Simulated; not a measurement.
MgSe (charge +1), vertical energies of changing the electron count

Program: the DFT code, driven from Python.

`mgse.py`:
```python
"""Vertical ionisation energy and electron affinity of MgSe(+)."""

import dft as az


def energy(molecule, charge=0, unpaired=0):
    calc = (
        molecule.calculation()
        .basis(gaussian="def2-SVPD")  # atom-centred Gaussian functions
        .correlation("CCSD(T)")
    )
    if charge:
        calc = calc.charge(charge)
    if unpaired:
        calc = calc.spin("collinear", total=unpaired)
    return calc.run(threads=1).report["free_energy_ev"]

geometry_ang = [
    ("Mg", (0.0, 0.0, 0.0)),
    ("Se", (0.3, 0.0, 0.0)),
]
mgse = az.Crystal.molecule()
for symbol, xyz in geometry_ang:
    mgse = mgse.atom(symbol, xyz)

# total-energy differences at one geometry
parent = energy(mgse, 1, 1)
cation = energy(mgse, 2, 0)
print(f"E(N)   = {parent:.5f} eV")
print(f"E(N-1) = {cation:.5f} eV  (0 unpaired)")
print(f"vertical ionisation energy {cation - parent:.3f} eV")
anion = energy(mgse, 0, 0)
print(f"E(N+1) = {anion:.5f} eV  (0 unpaired)")
print(f"vertical electron affinity {parent - anion:.3f} eV" + ("" if anion < parent else " (unbound in this basis)"))
print(f"fundamental gap IP - EA = {cation + anion - 2 * parent:.3f} eV")
```

```console
$ python mgse.py
E(N)   = -67122.27836 eV
E(N-1) = -67108.78473 eV  (0 unpaired)
vertical ionisation energy 13.494 eV
E(N+1) = -67128.10477 eV  (0 unpaired)
vertical electron affinity 5.826 eV
fundamental gap IP - EA = 7.667 eV
```

The input holds a mistake (two atoms almost overlap), so what it prints is no property of MgSe. All parts are taken at fixed geometry, without zero-point energy. At an unrelaxed start these energies can be a whole eV from those at the minimum, and a small affinity can change sign. The run takes the species as open-shell (spin multiplicity 2), which needn't be its ground state. Only the spin states typed were run; another state of an ion can lie lower, by up to an eV or two. The spin state was assumed, and another may lie lower. Hardware and time: 28 s on 1 thread of Arm Neoverse V1, on a shared host, peak memory 0.31 GiB.
